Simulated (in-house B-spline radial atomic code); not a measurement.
# Fr⁵²⁺: excited configurations in jj coupling

How much energy does it take to promote electrons of Fr⁵²⁺ to other shells? Each configuration is solved by itself and compared with the reference.

The numbers are computed with in-house B-spline radial atomic code version 1 (Dirac-Hartree-Fock, average of configuration, Fermi nucleus, basis-set limit), except any that are marked as measured or tabulated.

### Step 1. The atom as given

| Property | Result |
| --- | --- |
| element | francium (Z = 87) |
| charge | +52 |
| electrons | 35 |
| configuration | 1s2 2s2 2p6 3s2 3p6 3d10 4s2 4p-2 4p+3 |
| Hamiltonian | Dirac-Coulomb |
| nucleus | Fermi, rms radius 5.695 fm |

In configurations, a minus sign after the shell means j = l − 1/2 and a plus sign j = l + 1/2; the count of electrons follows.

The run's settings:

```ini
Z = 87
electrons = 35.0
configuration = 1s2 2s2 2p6 3s2 3p6 3d10 4s2 4p-2 4p+3
hamiltonian = dirac
method = hf
spin_polarised = False
nucleus = fermi
rms_radius = 5.6951
mass_number = 223
atomic_mass = 223.019734241
speed_of_light = 137.035999084
```

From the earlier run of the reference: total energy -22285.021550 hartree. Levels, eight at most:

```csv
orbital,occupation,energy (eV),<r> (bohr)
3s1/2,2,-7391.84,0.1572
3p1/2,2,-7071.34,0.1480
3p3/2,4,-6375.27,0.1642
3d3/2,4,-5873.12,0.1420
3d5/2,6,-5727.99,0.1468
4s1/2,2,-3498.29,0.3161
4p1/2,2,-3349.49,0.3116
4p3/2,3,-3121.79,0.3345
```

### Step 2. 1s2 2s2 2p6 3s2 3p6 3d10 4s1 4p6

The settings differ from step 1 so:

```diff
@@ -2,3 +2,3 @@
 electrons = 35.0
-configuration = 1s2 2s2 2p6 3s2 3p6 3d10 4s2 4p-2 4p+3
+configuration = 1s2 2s2 2p6 3s2 3p6 3d10 4s1 4p6
 hamiltonian = dirac
```

From the run's result record (rounded, not every field):

```text
{
  "status": "converged",
  "iterations": 8,
  "energy [hartree]": {"total": -22271.0470387, "kinetic": 26850.4610277, "nuclear": -52979.8380434, "coulomb": 4169.09676395, "exact_exchange": -310.766786867},
  "breit [hartree]": {"gaunt": 32.98746, "retardation": -3.411904, "frequency_dependence": -0.7696948},
  "qed [hartree]": {"self_energy": 26.64392, "uehling": -6.118651, "wichmann_kroll": 0.3046371},
  "recoil [hartree]": 0.03378123,
  "total_with_corrections [hartree]": -22221.3774911,
  "orbitals [hartree, bohr; first row names the columns]": [
    ["name", "occ", "eps", "<r>"],
    ["1s1/2", 2.0, -3846.187, 0.014802],
    ["2s1/2", 2.0, -793.44963, 0.061385],
    ["2p1/2", 2.0, -766.72045, 0.05011],
    ["2p3/2", 4.0, -659.44867, 0.059582],
    ["3s1/2", 2.0, -271.69758, 0.15736],
    ["3p1/2", 2.0, -259.98201, 0.14804],
    ["3p3/2", 4.0, -234.45586, 0.16394],
    ["3d3/2", 4.0, -215.96629, 0.14196],
    ["3d5/2", 6.0, -210.64728, 0.14676],
    ["4s1/2", 1.0, -128.94649, 0.31582],
    ["4p1/2", 2.0, -122.99765, 0.31152],
    ["4p3/2", 4.0, -114.58372, 0.33478]
  ],
  "sum_r [bohr^k]": {"-1": 609.0576, "1": 5.483902, "2": 1.350029},
  "energy_minus_base [hartree]": 13.9745117,
  "energy_minus_base_with_corrections [hartree]": 13.8719581
}
```

Run time: 0.27 s. Hardware: 1 thread, shared host.

energy_minus_base is the energy less that of the reference run.

### Step 3. Run with 1s2 2s2 2p6 3s2 3p6 3d10 4s2 4p-2 4p+2 4d-1

The settings differ from step 2 so:

```diff
@@ -2,3 +2,3 @@
 electrons = 35.0
-configuration = 1s2 2s2 2p6 3s2 3p6 3d10 4s1 4p6
+configuration = 1s2 2s2 2p6 3s2 3p6 3d10 4s2 4p-2 4p+2 4d-1
 hamiltonian = dirac
```

From the record:

```text
{
  "status": "converged",
  "iterations": 8,
  "energy [hartree]": {"total": -22277.4761492, "kinetic": 26880.3074202, "nuclear": -53023.4647628, "coulomb": 4175.60776438, "exact_exchange": -309.926570992},
  "breit [hartree]": {"gaunt": 32.93919, "retardation": -3.390723, "frequency_dependence": -0.7438524},
  "qed [hartree]": {"self_energy": 26.73538, "uehling": -6.148147, "wichmann_kroll": 0.3060129},
  "recoil [hartree]": 0.03380923,
  "total_with_corrections [hartree]": -22227.74448,
  "orbitals [hartree, bohr; first row names the columns]": [
    ["name", "occ", "eps", "<r>"],
    ["1s1/2", 2.0, -3846.0804, 0.014802],
    ["2s1/2", 2.0, -793.22141, 0.061375],
    ["2p1/2", 2.0, -766.54983, 0.050108],
    ["2p3/2", 4.0, -659.09848, 0.059589],
    ["3s1/2", 2.0, -271.50091, 0.15725],
    ["3p1/2", 2.0, -259.75852, 0.14808],
    ["3p3/2", 4.0, -234.10897, 0.16422],
    ["3d3/2", 4.0, -215.7726, 0.14198],
    ["3d5/2", 6.0, -210.33897, 0.14682],
    ["4s1/2", 2.0, -128.33876, 0.31615],
    ["4p1/2", 2.0, -123.19896, 0.31157],
    ["4p3/2", 2.0, -114.68043, 0.3346],
    ["4d3/2", 1.0, -107.18239, 0.3208]
  ],
  "sum_r [bohr^k]": {"-1": 609.5596, "1": 5.45278, "2": 1.327427},
  "energy_minus_base [hartree]": 7.54540117,
  "energy_minus_base_with_corrections [hartree]": 7.50496916
}
```

Run time: 0.29 s. Hardware: 1 thread, shared host.

### Step 4. Run with 1s2 2s2 2p6 3s2 3p-2 3p+3 3d10 4s2 4p-1 4p+4 8f-1

The settings differ from step 3 so:

```diff
@@ -2,3 +2,3 @@
 electrons = 35.0
-configuration = 1s2 2s2 2p6 3s2 3p6 3d10 4s2 4p-2 4p+2 4d-1
+configuration = 1s2 2s2 2p6 3s2 3p-2 3p+3 3d10 4s2 4p-1 4p+4 8f-1
 hamiltonian = dirac
```

From the record:

```text
{
  "status": "converged",
  "iterations": 8,
  "energy [hartree]": {"total": -22065.3475553, "kinetic": 26638.5252136, "nuclear": -52414.1465782, "coulomb": 4010.20406562, "exact_exchange": -299.930256395},
  "breit [hartree]": {"gaunt": 32.46104, "retardation": -3.331015, "frequency_dependence": -0.7379454},
  "qed [hartree]": {"self_energy": 26.71861, "uehling": -6.147499, "wichmann_kroll": 0.3059263},
  "recoil [hartree]": 0.03381535,
  "total_with_corrections [hartree]": -22016.044626,
  "orbitals [hartree, bohr; first row names the columns]": [
    ["name", "occ", "eps", "<r>"],
    ["1s1/2", 2.0, -3852.8981, 0.014801],
    ["2s1/2", 2.0, -799.14407, 0.061337],
    ["2p1/2", 2.0, -772.55452, 0.050078],
    ["2p3/2", 4.0, -665.03011, 0.059581],
    ["3s1/2", 2.0, -275.61346, 0.1567],
    ["3p1/2", 2.0, -264.17421, 0.14767],
    ["3p3/2", 3.0, -238.62839, 0.16382],
    ["3d3/2", 4.0, -220.38492, 0.14123],
    ["3d5/2", 6.0, -214.8523, 0.14597],
    ["4s1/2", 2.0, -131.14969, 0.31379],
    ["4p1/2", 1.0, -125.90916, 0.30865],
    ["4p3/2", 4.0, -117.1119, 0.33126],
    ["8f5/2", 1.0, -22.989783, 1.6152]
  ],
  "sum_r [bohr^k]": {"-1": 602.5559, "1": 6.908163, "2": 4.243198},
  "energy_minus_base [hartree]": 219.673995,
  "energy_minus_base_with_corrections [hartree]": 219.204823
}
```

It took 0.4 s on 1 thread, shared host.

### Step 5. Run with 1s2 2s2 2p6 3s2 3p6 3d10 4s1 4p-1 4p+4 7p-1

The settings differ from step 4 so:

```diff
@@ -2,3 +2,3 @@
 electrons = 35.0
-configuration = 1s2 2s2 2p6 3s2 3p-2 3p+3 3d10 4s2 4p-1 4p+4 8f-1
+configuration = 1s2 2s2 2p6 3s2 3p6 3d10 4s1 4p-1 4p+4 7p-1
 hamiltonian = dirac
```

From the record:

```text
{
  "status": "converged",
  "iterations": 12,
  "energy [hartree]": {"total": -22182.201157, "kinetic": 26739.185532, "nuclear": -52702.240591, "coulomb": 4086.88036586, "exact_exchange": -306.026463869},
  "breit [hartree]": {"gaunt": 32.79567, "retardation": -3.38928, "frequency_dependence": -0.7733288},
  "qed [hartree]": {"self_energy": 26.63414, "uehling": -6.115867, "wichmann_kroll": 0.3044619},
  "recoil [hartree]": 0.03379398,
  "total_with_corrections [hartree]": -22132.7115669,
  "orbitals [hartree, bohr; first row names the columns]": [
    ["name", "occ", "eps", "<r>"],
    ["1s1/2", 2.0, -3849.2299, 0.014802],
    ["2s1/2", 2.0, -796.0937, 0.061372],
    ["2p1/2", 2.0, -769.35787, 0.050106],
    ["2p3/2", 4.0, -662.11283, 0.059566],
    ["3s1/2", 2.0, -273.9455, 0.15721],
    ["3p1/2", 2.0, -262.1614, 0.14809],
    ["3p3/2", 4.0, -236.69592, 0.16374],
    ["3d3/2", 4.0, -218.25289, 0.14177],
    ["3d5/2", 6.0, -212.94737, 0.14656],
    ["4s1/2", 1.0, -130.3943, 0.3148],
    ["4p1/2", 1.0, -124.35547, 0.31099],
    ["4p3/2", 4.0, -116.13215, 0.33335],
    ["7p1/2", 1.0, -34.561391, 1.1476]
  ],
  "sum_r [bohr^k]": {"-1": 605.8668, "1": 6.309606, "2": 2.707451},
  "energy_minus_base [hartree]": 102.820393,
  "energy_minus_base_with_corrections [hartree]": 102.537882
}
```

Run time: 0.46 s. Hardware: 1 thread, shared host.

### Step 6. Run with 1s2 2s2 2p6 3s2 3p6 3d10 4s1 4p-2 4p+3 7d-1

The settings differ from step 5 so:

```diff
@@ -2,3 +2,3 @@
 electrons = 35.0
-configuration = 1s2 2s2 2p6 3s2 3p6 3d10 4s1 4p-1 4p+4 7p-1
+configuration = 1s2 2s2 2p6 3s2 3p6 3d10 4s1 4p-2 4p+3 7d-1
 hamiltonian = dirac
```

From the record:

```text
{
  "status": "converged",
  "iterations": 8,
  "energy [hartree]": {"total": -22188.1442159, "kinetic": 26764.1759185, "nuclear": -52738.6585706, "coulomb": 4092.64841091, "exact_exchange": -306.309974709},
  "breit [hartree]": {"gaunt": 32.8565, "retardation": -3.387337, "frequency_dependence": -0.7584416},
  "qed [hartree]": {"self_energy": 26.62932, "uehling": -6.119472, "wichmann_kroll": 0.3046671},
  "recoil [hartree]": 0.03369301,
  "total_with_corrections [hartree]": -22138.5852925,
  "orbitals [hartree, bohr; first row names the columns]": [
    ["name", "occ", "eps", "<r>"],
    ["1s1/2", 2.0, -3848.9019, 0.014802],
    ["2s1/2", 2.0, -795.88021, 0.061375],
    ["2p1/2", 2.0, -769.23574, 0.050099],
    ["2p3/2", 4.0, -661.85892, 0.059575],
    ["3s1/2", 2.0, -273.78095, 0.15726],
    ["3p1/2", 2.0, -262.11908, 0.14793],
    ["3p3/2", 4.0, -236.48536, 0.16398],
    ["3d3/2", 4.0, -218.12434, 0.1418],
    ["3d5/2", 6.0, -212.76768, 0.1466],
    ["4s1/2", 1.0, -130.33519, 0.31482],
    ["4p1/2", 2.0, -124.56832, 0.3104],
    ["4p3/2", 3.0, -116.11961, 0.33328],
    ["7d3/2", 1.0, -31.658711, 1.201]
  ],
  "sum_r [bohr^k]": {"-1": 606.2854, "1": 6.340398, "2": 2.837625},
  "energy_minus_base [hartree]": 96.8773344,
  "energy_minus_base_with_corrections [hartree]": 96.6641566
}
```

Run time: 0.34 s. Hardware: 1 thread, shared host.

### Step 7. Configuration 1s2 2s2 2p6 3s2 3p6 3d10 4s2 4p-1 4p+4

The settings differ from step 6 so:

```diff
@@ -2,3 +2,3 @@
 electrons = 35.0
-configuration = 1s2 2s2 2p6 3s2 3p6 3d10 4s1 4p-2 4p+3 7d-1
+configuration = 1s2 2s2 2p6 3s2 3p6 3d10 4s2 4p-1 4p+4
 hamiltonian = dirac
```

From the record:

```text
{
  "status": "converged",
  "iterations": 8,
  "energy [hartree]": {"total": -22276.7007582, "kinetic": 26858.3217081, "nuclear": -52990.3855748, "coulomb": 4166.88587656, "exact_exchange": -311.522768022},
  "breit [hartree]": {"gaunt": 32.90796, "retardation": -3.403, "frequency_dependence": -0.7713106},
  "qed [hartree]": {"self_energy": 26.75774, "uehling": -6.144035, "wichmann_kroll": 0.3057877},
  "recoil [hartree]": 0.03396801,
  "total_with_corrections [hartree]": -22227.0136387,
  "orbitals [hartree, bohr; first row names the columns]": [
    ["name", "occ", "eps", "<r>"],
    ["1s1/2", 2.0, -3846.4249, 0.014802],
    ["2s1/2", 2.0, -793.6097, 0.061374],
    ["2p1/2", 2.0, -766.75527, 0.050116],
    ["2p3/2", 4.0, -659.56803, 0.059578],
    ["3s1/2", 2.0, -271.83513, 0.15717],
    ["3p1/2", 2.0, -259.92732, 0.14821],
    ["3p3/2", 4.0, -234.52374, 0.16393],
    ["3d3/2", 4.0, -215.9902, 0.14194],
    ["3d5/2", 6.0, -210.70281, 0.14675],
    ["4s1/2", 2.0, -128.64655, 0.31608],
    ["4p1/2", 1.0, -123.33278, 0.31123],
    ["4p3/2", 4.0, -114.7656, 0.33458]
  ],
  "sum_r [bohr^k]": {"-1": 609.1793, "1": 5.487319, "2": 1.35168},
  "energy_minus_base [hartree]": 8.32079213,
  "energy_minus_base_with_corrections [hartree]": 8.23581049
}
```

It took 0.26 s on 1 thread, shared host.

### Step 8. Energies above the reference

| net move | configuration | energy above the reference (eV) | with Breit, QED, recoil (eV) | largest <r> (bohr) |
| --- | --- | --- | --- | --- |
| 4p3/2 → 4d3/2 | 1s2 2s2 2p6 3s2 3p6 3d10 4s2 4p-2 4p+2 4d-1 | 205.32 | 204.22 | 0.335 |
| 4p1/2 → 4p3/2 | 1s2 2s2 2p6 3s2 3p6 3d10 4s2 4p-1 4p+4 | 226.42 | 224.11 | 0.335 |
| 4s → 4p3/2 | 1s2 2s2 2p6 3s2 3p6 3d10 4s1 4p6 | 380.27 | 377.48 | 0.335 |
| 4s → 7d3/2 | 1s2 2s2 2p6 3s2 3p6 3d10 4s1 4p-2 4p+3 7d-1 | 2636.17 | 2630.37 | 1.20 |
| 4p1/2, 4s → 4p3/2, 7p1/2 | 1s2 2s2 2p6 3s2 3p6 3d10 4s1 4p-1 4p+4 7p-1 | 2797.89 | 2790.20 | 1.15 |
| 3p3/2, 4p1/2 → 4p3/2, 8f5/2 | 1s2 2s2 2p6 3s2 3p-2 3p+3 3d10 4s2 4p-1 4p+4 8f-1 | 5977.63 | 5964.87 | 1.62 |

The energies run from 205.32 eV (4p3/2 → 4d3/2) to 5977.63 eV (3p3/2, 4p1/2 → 4p3/2, 8f5/2). Koopmans' estimate of the ionisation threshold is 3121.79 eV; 1 configuration exceeds it by over 2 % and could autoionise. Two partly filled shells share a symmetry and can mix in the average, which may lower the energy, for: 4p1/2, 4s → 4p3/2, 7p1/2. These are averages over configurations, without correlation, not spectroscopic levels.
